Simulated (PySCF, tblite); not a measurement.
# CGeIN: diradical character, part 2 of 4

tblite 0.8.0 and PySCF 2.14.0. Atoms count from 0.

## 9. Diradical character: BHandHLYP/def2-SVP, geometry of multiplicity 3

Job settings and geometry (Å):

```
{"job": {"kind": "bs", "xc": "BHandHLYP", "basis": "def2-SVP", "rks": true, "grid": 1}, "charge": 0, "high_spin_multiplicity": 3}
Ge     0.636204     0.888261    -0.117624
C     -1.034366     0.089791    -0.517519
N     -2.092200    -0.324115    -0.781561
I      2.510831    -0.644392     0.499396
```

Method: BHandHLYP/def2-SVP high-spin, broken-symmetry and restricted single points, gas phase.

Log:

```text
high-spin state, multiplicity 3
final grid: 25744 points
cycle   1  E = -2467.0415557357  dE = -1.455e-02  |g| = 6.439e-02  |ddm| = 3.403e-01
cycle   2  E = -2467.0436542715  dE = -2.099e-03  |g| = 4.617e-02  |ddm| = 9.985e-02
cycle   3  E = -2467.0445496731  dE = -8.954e-04  |g| = 1.407e-02  |ddm| = 3.702e-02
cycle   4  E = -2467.0451392581  dE = -5.896e-04  |g| = 1.282e-02  |ddm| = 4.249e-02
cycle   5  E = -2467.0454939307  dE = -3.547e-04  |g| = 7.296e-03  |ddm| = 3.367e-02
cycle   6  E = -2467.0456938060  dE = -1.999e-04  |g| = 3.778e-03  |ddm| = 3.097e-02
cycle   7  E = -2467.0457503928  dE = -5.659e-05  |g| = 1.691e-03  |ddm| = 1.747e-02
cycle   8  E = -2467.0457619691  dE = -1.158e-05  |g| = 8.746e-04  |ddm| = 8.023e-03
cycle   9  E = -2467.0457645549  dE = -2.586e-06  |g| = 3.384e-04  |ddm| = 4.063e-03
cycle  10  E = -2467.0457650974  dE = -5.425e-07  |g| = 1.915e-04  |ddm| = 2.083e-03
cycle  11  E = -2467.0457652198  dE = -1.224e-07  |g| = 7.397e-05  |ddm| = 1.103e-03
cycle  12  E = -2467.0457652384  dE = -1.864e-08  |g| = 4.166e-05  |ddm| = 4.201e-04
cycle  13  E = -2467.0457652424  dE = -3.985e-09  |g| = 2.251e-05  |ddm| = 1.754e-04
converged SCF energy = -2467.0457652424

broken-symmetry state, M_S = 0, start: spins of the second site flipped
final grid: 25744 points
cycle   1  E = -2467.0760381529  dE = -4.367e-02  |g| = 5.350e-02  |ddm| = 5.481e-01
cycle   2  E = -2467.0873356612  dE = -1.130e-02  |g| = 3.516e-02  |ddm| = 2.735e-01
cycle   3  E = -2467.0909444888  dE = -3.609e-03  |g| = 2.491e-02  |ddm| = 1.276e-01
cycle   4  E = -2467.0945489875  dE = -3.604e-03  |g| = 1.656e-02  |ddm| = 1.776e-01
cycle   5  E = -2467.0958371060  dE = -1.288e-03  |g| = 1.270e-02  |ddm| = 9.488e-02
cycle   6  E = -2467.0971669088  dE = -1.330e-03  |g| = 7.796e-03  |ddm| = 1.437e-01
cycle   7  E = -2467.0977901737  dE = -6.233e-04  |g| = 3.766e-03  |ddm| = 1.218e-01
cycle   8  E = -2467.0980008372  dE = -2.107e-04  |g| = 1.823e-03  |ddm| = 8.378e-02
cycle   9  E = -2467.0980461142  dE = -4.528e-05  |g| = 7.863e-04  |ddm| = 4.524e-02
cycle  10  E = -2467.0980506451  dE = -4.531e-06  |g| = 3.510e-04  |ddm| = 1.455e-02
cycle  11  E = -2467.0980510998  dE = -4.548e-07  |g| = 1.864e-04  |ddm| = 2.333e-03
cycle  12  E = -2467.0980512379  dE = -1.381e-07  |g| = 9.240e-05  |ddm| = 7.576e-04
cycle  13  E = -2467.0980512690  dE = -3.106e-08  |g| = 4.993e-05  |ddm| = 5.001e-04
cycle  14  E = -2467.0980512724  dE = -3.421e-09  |g| = 3.939e-05  |ddm| = 1.055e-04
converged SCF energy = -2467.0980512724

<S^2> high spin = 2.0172, broken symmetry = 0.0000
E(HS) - E(BS) = 11475.46 cm-1
J_noodleman = -11475.46 cm-1
J_unprojected = -5737.73 cm-1
J_yamaguchi = -5688.88 cm-1

restricted closed-shell singlet
final grid: 25744 points
cycle   1  E = -2467.0952646831  dE = -5.721e-03  |g| = 9.129e-02  |ddm| = 4.262e-01
cycle   2  E = -2467.0953767175  dE = -1.120e-04  |g| = 9.528e-02  |ddm| = 2.688e-01
cycle   3  E = -2467.0979478109  dE = -2.571e-03  |g| = 1.965e-02  |ddm| = 1.239e-01
cycle   4  E = -2467.0980363074  dE = -8.850e-05  |g| = 5.665e-03  |ddm| = 1.850e-02
cycle   5  E = -2467.0980486392  dE = -1.233e-05  |g| = 1.942e-03  |ddm| = 8.873e-03
cycle   6  E = -2467.0980510073  dE = -2.368e-06  |g| = 5.418e-04  |ddm| = 4.334e-03
cycle   7  E = -2467.0980512600  dE = -2.527e-07  |g| = 1.337e-04  |ddm| = 1.477e-03
cycle   8  E = -2467.0980512765  dE = -1.653e-08  |g| = 4.705e-05  |ddm| = 3.172e-04
cycle   9  E = -2467.0980512790  dE = -2.522e-09  |g| = 1.373e-05  |ddm| = 1.393e-04
converged SCF energy = -2467.0980512790
```

It took 7.3 s on 1 thread of Arm Neoverse V1, shared host; peak memory 0.35 GiB.

The broken-symmetry state collapsed to a closed shell, so its J has no meaning.

In short:

```tsv
quantity	value
closed shell less high spin	-32.8 kcal/mol
```

## 10. Diradical character: M06-2X/def2-SVP, geometry of multiplicity 3

Job settings and geometry (Å):

```
{"job": {"kind": "bs", "xc": "M06-2X", "basis": "def2-SVP", "rks": true, "grid": 2}, "charge": 0, "high_spin_multiplicity": 3}
Ge     0.636204     0.888261    -0.117624
C     -1.034366     0.089791    -0.517519
N     -2.092200    -0.324115    -0.781561
I      2.510831    -0.644392     0.499396
```

Level: M06-2X/def2-SVP high-spin, broken-symmetry and restricted single points, gas phase.

Log:

```text
high-spin state, multiplicity 3
final grid: 49288 points
cycle   1  E = -2467.0705076618  dE = -1.813e-02  |g| = 5.486e-02  |ddm| = 3.222e-01
cycle   2  E = -2467.0731807836  dE = -2.673e-03  |g| = 4.222e-02  |ddm| = 1.187e-01
cycle   3  E = -2467.0742522558  dE = -1.071e-03  |g| = 2.357e-02  |ddm| = 5.000e-02
cycle   4  E = -2467.0748129340  dE = -5.607e-04  |g| = 1.547e-02  |ddm| = 2.804e-02
cycle   5  E = -2467.0753216523  dE = -5.087e-04  |g| = 5.595e-03  |ddm| = 3.808e-02
cycle   6  E = -2467.0754443705  dE = -1.227e-04  |g| = 1.674e-03  |ddm| = 2.397e-02
cycle   7  E = -2467.0754527868  dE = -8.416e-06  |g| = 5.579e-04  |ddm| = 6.797e-03
cycle   8  E = -2467.0754533408  dE = -5.540e-07  |g| = 2.369e-04  |ddm| = 1.760e-03
cycle   9  E = -2467.0754534209  dE = -8.013e-08  |g| = 6.757e-05  |ddm| = 6.701e-04
cycle  10  E = -2467.0754534283  dE = -7.407e-09  |g| = 3.380e-05  |ddm| = 2.116e-04
converged SCF energy = -2467.0754534283

broken-symmetry state, M_S = 0, start: spins of the second site flipped
final grid: 49288 points
cycle   1  E = -2467.0992083487  dE = -3.965e-02  |g| = 5.184e-02  |ddm| = 5.200e-01
cycle   2  E = -2467.1095156153  dE = -1.031e-02  |g| = 3.176e-02  |ddm| = 2.636e-01
cycle   3  E = -2467.1126938665  dE = -3.178e-03  |g| = 2.627e-02  |ddm| = 1.259e-01
cycle   4  E = -2467.1152221343  dE = -2.528e-03  |g| = 1.812e-02  |ddm| = 1.355e-01
cycle   5  E = -2467.1163230113  dE = -1.101e-03  |g| = 1.075e-02  |ddm| = 8.493e-02
cycle   6  E = -2467.1172556188  dE = -9.326e-04  |g| = 6.902e-03  |ddm| = 1.081e-01
cycle   7  E = -2467.1177709756  dE = -5.154e-04  |g| = 4.237e-03  |ddm| = 1.011e-01
cycle   8  E = -2467.1179852736  dE = -2.143e-04  |g| = 2.666e-03  |ddm| = 7.024e-02
cycle   9  E = -2467.1181203835  dE = -1.351e-04  |g| = 1.601e-03  |ddm| = 7.512e-02
cycle  10  E = -2467.1181721820  dE = -5.180e-05  |g| = 9.550e-04  |ddm| = 5.069e-02
cycle  11  E = -2467.1181987309  dE = -2.655e-05  |g| = 5.950e-04  |ddm| = 4.612e-02
cycle  12  E = -2467.1182086147  dE = -9.884e-06  |g| = 3.484e-04  |ddm| = 3.669e-02
cycle  13  E = -2467.1182102009  dE = -1.586e-06  |g| = 1.398e-04  |ddm| = 2.589e-02
cycle  14  E = -2467.1182101987  dE =  2.288e-09  |g| = 1.876e-04  |ddm| = 1.036e-03
cycle  15  E = -2467.1182102607  dE = -6.205e-08  |g| = 7.307e-05  |ddm| = 6.007e-03
cycle  16  E = -2467.1182102466  dE =  1.408e-08  |g| = 2.394e-05  |ddm| = 1.150e-03
cycle  17  E = -2467.1182102740  dE = -2.742e-08  |g| = 7.699e-06  |ddm| = 2.384e-03
cycle  18  E = -2467.1182102747  dE = -6.685e-10  |g| = 3.038e-06  |ddm| = 1.896e-04
converged SCF energy = -2467.1182102747

<S^2> high spin = 2.0096, broken symmetry = 0.0000
E(HS) - E(BS) = 9384.04 cm-1
J_noodleman = -9384.04 cm-1
J_unprojected = -4692.02 cm-1
J_yamaguchi = -4669.54 cm-1

restricted closed-shell singlet
final grid: 49288 points
cycle   1  E = -2467.1163962002  dE = -6.947e-03  |g| = 7.637e-02  |ddm| = 4.141e-01
cycle   2  E = -2467.1164000974  dE = -3.897e-06  |g| = 8.397e-02  |ddm| = 1.890e-01
cycle   3  E = -2467.1180585073  dE = -1.658e-03  |g| = 2.472e-02  |ddm| = 8.463e-02
cycle   4  E = -2467.1182005662  dE = -1.421e-04  |g| = 4.495e-03  |ddm| = 2.179e-02
cycle   5  E = -2467.1182089268  dE = -8.361e-06  |g| = 1.449e-03  |ddm| = 9.125e-03
cycle   6  E = -2467.1182101313  dE = -1.205e-06  |g| = 4.800e-04  |ddm| = 3.152e-03
cycle   7  E = -2467.1182102683  dE = -1.369e-07  |g| = 1.063e-04  |ddm| = 1.259e-03
cycle   8  E = -2467.1182102747  dE = -6.406e-09  |g| = 2.794e-05  |ddm| = 3.065e-04
converged SCF energy = -2467.1182102747
```

Run time: 16 s. Hardware: 1 thread of Arm Neoverse V1, shared host; peak memory 0.4 GiB.

The broken-symmetry state collapsed to a closed shell, so its J has no meaning.

Key values:

```tsv
quantity	value
closed shell less high spin	-26.8 kcal/mol
```

## 11. Diradical character: HF/def2-SVPD, geometry of multiplicity 3

Job settings and geometry (Å):

```
{"job": {"kind": "bs", "xc": "HF", "basis": "def2-SVPD", "rks": true, "grid": 1, "x2c": false}, "charge": 0, "high_spin_multiplicity": 3}
Ge     0.636204     0.888261    -0.117624
C     -1.034366     0.089791    -0.517519
N     -2.092200    -0.324115    -0.781561
I      2.510831    -0.644392     0.499396
```

Level: HF/def2-SVPD high-spin, broken-symmetry and restricted single points, gas phase.

Log:

```text
high-spin state, multiplicity 3
final grid: 25744 points
cycle   1  E = -2462.1944256517  dE = -3.084e+01  |g| = 1.803e+00  |ddm| = 6.023e+00
cycle   2  E = -2457.7755684497  dE =  4.419e+00  |g| = 2.320e+00  |ddm| = 5.782e+00
cycle   3  E = -2463.1455934252  dE = -5.370e+00  |g| = 8.951e-01  |ddm| = 4.182e+00
cycle   4  E = -2463.8249019828  dE = -6.793e-01  |g| = 4.041e-01  |ddm| = 1.462e+00
cycle   5  E = -2463.9367634384  dE = -1.119e-01  |g| = 1.790e-01  |ddm| = 6.646e-01
cycle   6  E = -2463.9662830748  dE = -2.952e-02  |g| = 7.348e-02  |ddm| = 3.704e-01
cycle   7  E = -2463.9762307894  dE = -9.948e-03  |g| = 3.506e-02  |ddm| = 2.534e-01
cycle   8  E = -2463.9787039430  dE = -2.473e-03  |g| = 1.545e-02  |ddm| = 1.367e-01
cycle   9  E = -2463.9791550955  dE = -4.512e-04  |g| = 9.484e-03  |ddm| = 4.529e-02
cycle  10  E = -2463.9794080579  dE = -2.530e-04  |g| = 6.371e-03  |ddm| = 3.022e-02
cycle  11  E = -2463.9795682700  dE = -1.602e-04  |g| = 5.201e-03  |ddm| = 2.226e-02
cycle  12  E = -2463.9797095460  dE = -1.413e-04  |g| = 4.540e-03  |ddm| = 1.984e-02
cycle  13  E = -2463.9798559311  dE = -1.464e-04  |g| = 3.940e-03  |ddm| = 2.197e-02
cycle  14  E = -2463.9800625285  dE = -2.066e-04  |g| = 2.953e-03  |ddm| = 3.823e-02
cycle  15  E = -2463.9802117888  dE = -1.493e-04  |g| = 1.683e-03  |ddm| = 4.460e-02
cycle  16  E = -2463.9802372113  dE = -2.542e-05  |g| = 1.111e-03  |ddm| = 1.512e-02
cycle  17  E = -2463.9802454517  dE = -8.240e-06  |g| = 7.897e-04  |ddm| = 8.310e-03
cycle  18  E = -2463.9802487742  dE = -3.322e-06  |g| = 4.700e-04  |ddm| = 4.614e-03
cycle  19  E = -2463.9802500823  dE = -1.308e-06  |g| = 2.638e-04  |ddm| = 2.766e-03
cycle  20  E = -2463.9802504787  dE = -3.964e-07  |g| = 1.323e-04  |ddm| = 1.432e-03
cycle  21  E = -2463.9802505669  dE = -8.821e-08  |g| = 6.587e-05  |ddm| = 7.653e-04
cycle  22  E = -2463.9802505797  dE = -1.286e-08  |g| = 3.772e-05  |ddm| = 2.779e-04
cycle  23  E = -2463.9802505838  dE = -4.106e-09  |g| = 2.266e-05  |ddm| = 1.475e-04
converged SCF energy = -2463.9802505838

broken-symmetry state, M_S = 0, start: spins of the second site flipped
final grid: 25744 points
cycle   1  E = -2463.9863212560  dE = -3.492e-02  |g| = 5.748e-02  |ddm| = 3.442e-01
cycle   2  E = -2463.9976596660  dE = -1.134e-02  |g| = 3.446e-02  |ddm| = 1.987e-01
cycle   3  E = -2464.0045352573  dE = -6.876e-03  |g| = 1.859e-02  |ddm| = 2.153e-01
cycle   4  E = -2464.0063212806  dE = -1.786e-03  |g| = 1.260e-02  |ddm| = 1.007e-01
cycle   5  E = -2464.0076031580  dE = -1.282e-03  |g| = 5.894e-03  |ddm| = 1.275e-01
cycle   6  E = -2464.0078763853  dE = -2.732e-04  |g| = 3.239e-03  |ddm| = 6.272e-02
cycle   7  E = -2464.0079544852  dE = -7.810e-05  |g| = 1.471e-03  |ddm| = 3.788e-02
cycle   8  E = -2464.0079706417  dE = -1.616e-05  |g| = 7.863e-04  |ddm| = 1.892e-02
cycle   9  E = -2464.0079730296  dE = -2.388e-06  |g| = 5.723e-04  |ddm| = 5.295e-03
cycle  10  E = -2464.0079739694  dE = -9.398e-07  |g| = 4.234e-04  |ddm| = 1.911e-03
cycle  11  E = -2464.0079748900  dE = -9.206e-07  |g| = 3.149e-04  |ddm| = 2.229e-03
cycle  12  E = -2464.0079756643  dE = -7.743e-07  |g| = 1.923e-04  |ddm| = 2.019e-03
cycle  13  E = -2464.0079759731  dE = -3.088e-07  |g| = 1.121e-04  |ddm| = 1.470e-03
cycle  14  E = -2464.0079760733  dE = -1.003e-07  |g| = 5.915e-05  |ddm| = 1.042e-03
cycle  15  E = -2464.0079760915  dE = -1.814e-08  |g| = 3.373e-05  |ddm| = 3.849e-04
cycle  16  E = -2464.0079760944  dE = -2.930e-09  |g| = 2.120e-05  |ddm| = 1.771e-04
converged SCF energy = -2464.0079760944

<S^2> high spin = 2.1349, broken symmetry = 0.2880
E(HS) - E(BS) = 6085.05 cm-1
J_noodleman = -6085.05 cm-1
J_unprojected = -3042.52 cm-1
J_yamaguchi = -3294.80 cm-1

restricted closed-shell singlet
final grid: 25744 points
cycle   1  E = -2464.0049120021  dE = -1.067e-02  |g| = 4.953e-02  |ddm| = 5.513e-01
cycle   2  E = -2464.0059954349  dE = -1.083e-03  |g| = 2.876e-02  |ddm| = 1.645e-01
cycle   3  E = -2464.0062762857  dE = -2.809e-04  |g| = 1.200e-02  |ddm| = 4.336e-02
cycle   4  E = -2464.0064046921  dE = -1.284e-04  |g| = 6.035e-03  |ddm| = 3.617e-02
cycle   5  E = -2464.0064443929  dE = -3.970e-05  |g| = 1.900e-03  |ddm| = 2.140e-02
cycle   6  E = -2464.0064501106  dE = -5.718e-06  |g| = 8.223e-04  |ddm| = 8.644e-03
cycle   7  E = -2464.0064509115  dE = -8.009e-07  |g| = 3.998e-04  |ddm| = 2.793e-03
cycle   8  E = -2464.0064512047  dE = -2.931e-07  |g| = 1.805e-04  |ddm| = 1.330e-03
cycle   9  E = -2464.0064512670  dE = -6.234e-08  |g| = 6.964e-05  |ddm| = 6.885e-04
cycle  10  E = -2464.0064512753  dE = -8.255e-09  |g| = 2.774e-05  |ddm| = 3.100e-04
converged SCF energy = -2464.0064512753
```

It took 8 s on 1 thread of Arm Neoverse V1, shared host; peak memory 0.4 GiB.

J and the spin gap of this run are not to be taken as properties: the broken-symmetry state has ⟨S²⟩ 0.29 where antiparallel sites give about 1.0, so the electrons meant to stay apart are largely paired.

In short:

```tsv
quantity	value
closed shell less high spin	-16.4 kcal/mol
```

## 12. Diradical character: CASSCF and SC-NEVPT2/def2-SVP (6,6), geometry of multiplicity 3

Job settings and geometry (Å):

```
{"job": {"kind": "cas", "basis": "def2-SVP", "active": "natural", "max": 8, "conv": 0.001}, "charge": 0, "high_spin_multiplicity": 3}
Ge     0.636204     0.888261    -0.117624
C     -1.034366     0.089791    -0.517519
N     -2.092200    -0.324115    -0.781561
I      2.510831    -0.644392     0.499396
```

Method: CASSCF and SC-NEVPT2/def2-SVP spin states, gas phase.

Log:

```text
start orbitals: natural orbitals of the high-spin HF determinant (converged)
active space: 6 electrons in 6 orbitals, 32 closed; orbitals optimised for multiplicities 3 1
macro   0  E = -2464.0619292897  dE =  0.000e+00  |g| = 1.732e-01
macro   1  E = -2464.0700002959  dE = -8.071e-03  |g| = 5.269e-02
macro   2  E = -2464.0710421119  dE = -1.042e-03  |g| = 2.063e-02
macro   3  E = -2464.0711567986  dE = -1.147e-04  |g| = 9.230e-03
macro   4  E = -2464.0711999163  dE = -4.312e-05  |g| = 4.834e-03
macro   5  E = -2464.0712084198  dE = -8.503e-06  |g| = 3.399e-03
macro   6  E = -2464.0712125064  dE = -4.087e-06  |g| = 1.654e-03
macro   7  E = -2464.0712141610  dE = -1.655e-06  |g| = 1.263e-03
macro   8  E = -2464.0712148651  dE = -7.041e-07  |g| = 7.310e-04
CASSCF converged, mean energy = -2464.0712148651
2S+1 = 3  root 0  E(CAS) = -2464.04908655  E(NEVPT2) = -2464.53953336  occupations 1.934 1.932 1.001 1.001 0.068 0.065
2S+1 = 3  root 1  E(CAS) = -2463.85586448  E(NEVPT2) = -2464.39781794  occupations 1.951 1.840 1.083 0.912 0.165 0.047
2S+1 = 1  root 0  E(CAS) = -2464.09334318  E(NEVPT2) = -2464.58928983  occupations 1.936 1.930 1.917 0.092 0.068 0.057
2S+1 = 1  root 1  E(CAS) = -2463.95263116  E(NEVPT2) = -2464.49114384  occupations 1.932 1.932 1.002 1.001 0.067 0.066
2S+1 = 1  root 2  E(CAS) = -2463.84203744  E(NEVPT2) = -2464.37901294  occupations 1.958 1.919 1.871 0.126 0.074 0.051
D(spin-spin) = -0.1760 cm-1, E/D = 0.147
```

Run time: 4.3 s. Hardware: 1 thread of Arm Neoverse V1, shared host; peak memory 0.4 GiB.

In short:

```tsv
quantity	value
low less high spin (NEVPT2)	-31.2 kcal/mol
diradical index y0	0.09
```

## 13. Diradical character: CASSCF and SC-NEVPT2/def2-SVP (2,2), geometry of multiplicity 1

Job settings and geometry (Å):

```
{"job": {"kind": "cas", "basis": "def2-SVP", "active": "magnetic"}, "charge": 0, "high_spin_multiplicity": 3}
Ge     0.674578     1.179161    -0.131364
C     -0.922948     0.062281    -0.483122
N     -1.934954    -0.460469    -0.723023
I      2.203793    -0.771428     0.420200
```

Method: CASSCF and SC-NEVPT2/def2-SVP spin states, gas phase.

Log:

```text
start orbitals: natural orbitals of the high-spin HF determinant (converged)
active space: 2 electrons in 2 orbitals, 34 closed; orbitals optimised for multiplicities 3 1
macro   0  E = -2463.9850065726  dE =  0.000e+00  |g| = 1.250e-01
macro   1  E = -2463.9885322027  dE = -3.526e-03  |g| = 4.185e-02
macro   2  E = -2463.9893684173  dE = -8.362e-04  |g| = 2.268e-02
macro   3  E = -2463.9895324399  dE = -1.640e-04  |g| = 1.141e-02
macro   4  E = -2463.9895810394  dE = -4.860e-05  |g| = 5.055e-03
macro   5  E = -2463.9895862094  dE = -5.170e-06  |g| = 3.585e-03
macro   6  E = -2463.9895874758  dE = -1.266e-06  |g| = 1.491e-03
macro   7  E = -2463.9895877149  dE = -2.391e-07  |g| = 7.392e-04
macro   8  E = -2463.9895877561  dE = -4.125e-08  |g| = 2.725e-04
CASSCF converged, mean energy = -2463.9895877561
2S+1 = 3  root 0  E(CAS) = -2463.95438238  E(NEVPT2) = -2464.53731890  occupations 1.000 1.000
2S+1 = 1  root 0  E(CAS) = -2464.02479313  E(NEVPT2) = -2464.61351666  occupations 1.942 0.058
2S+1 = 1  root 1  E(CAS) = -2463.85120410  E(NEVPT2) = -2464.48706292  occupations 1.000 1.000
2S+1 = 1  root 2  E(CAS) = -2463.71712282  E(NEVPT2) = -2464.34947007  occupations 1.942 0.058
D(spin-spin) = -0.1872 cm-1, E/D = 0.152
```

Wall time 4.1 s (1 thread of Arm Neoverse V1, shared host); peak memory 0.4 GiB.

From this job:

```tsv
quantity	value
low less high spin (NEVPT2)	-47.8 kcal/mol
diradical index y0	0.06
```

## 14. Diradical character: CASSCF and SC-NEVPT2/def2-SVP (6,6), geometry of multiplicity 1

Job settings and geometry (Å):

```
{"job": {"kind": "cas", "basis": "def2-SVP", "active": "natural", "max": 8}, "charge": 0, "high_spin_multiplicity": 3}
Ge     0.674578     1.179161    -0.131364
C     -0.922948     0.062281    -0.483122
N     -1.934954    -0.460469    -0.723023
I      2.203793    -0.771428     0.420200
```

Level: CASSCF and SC-NEVPT2/def2-SVP spin states, gas phase.

Log:

```text
start orbitals: natural orbitals of the high-spin HF determinant (converged)
active space: 6 electrons in 6 orbitals, 32 closed; orbitals optimised for multiplicities 3 1
macro   0  E = -2464.0629755313  dE =  0.000e+00  |g| = 1.688e-01
macro   1  E = -2464.0710318781  dE = -8.056e-03  |g| = 5.278e-02
macro   2  E = -2464.0722116917  dE = -1.180e-03  |g| = 2.172e-02
macro   3  E = -2464.0723846912  dE = -1.730e-04  |g| = 1.010e-02
macro   4  E = -2464.0724527870  dE = -6.810e-05  |g| = 4.528e-03
macro   5  E = -2464.0724608863  dE = -8.099e-06  |g| = 2.320e-03
macro   6  E = -2464.0724629725  dE = -2.086e-06  |g| = 8.588e-04
macro   7  E = -2464.0724635459  dE = -5.734e-07  |g| = 6.288e-04
macro   8  E = -2464.0724638618  dE = -3.159e-07  |g| = 5.481e-04
macro   9  E = -2464.0724639672  dE = -1.054e-07  |g| = 3.505e-04
macro  10  E = -2464.0724640023  dE = -3.509e-08  |g| = 1.825e-04
CASSCF converged, mean energy = -2464.0724640023
2S+1 = 3  root 0  E(CAS) = -2464.03744918  E(NEVPT2) = -2464.52737570  occupations 1.934 1.932 1.001 1.001 0.067 0.065
2S+1 = 3  root 1  E(CAS) = -2463.86538126  E(NEVPT2) = -2464.41416514  occupations 1.963 1.859 1.068 0.925 0.147 0.038
2S+1 = 1  root 0  E(CAS) = -2464.10747882  E(NEVPT2) = -2464.60294681  occupations 1.943 1.932 1.931 0.076 0.067 0.051
2S+1 = 1  root 1  E(CAS) = -2463.93664491  E(NEVPT2) = -2464.47522298  occupations 1.933 1.932 1.002 1.001 0.066 0.066
2S+1 = 1  root 2  E(CAS) = -2463.83683787  E(NEVPT2) = -2464.40107162  occupations 1.904 1.890 1.032 1.017 0.080 0.076
D(spin-spin) = -0.1876 cm-1, E/D = 0.147
```

It took 2.2 s on 1 thread of Arm Neoverse V1, shared host; peak memory 0.4 GiB.

From this job:

```tsv
quantity	value
low less high spin (NEVPT2)	-47.4 kcal/mol
diradical index y0	0.08
```

(Continued in part 3 of 4.)
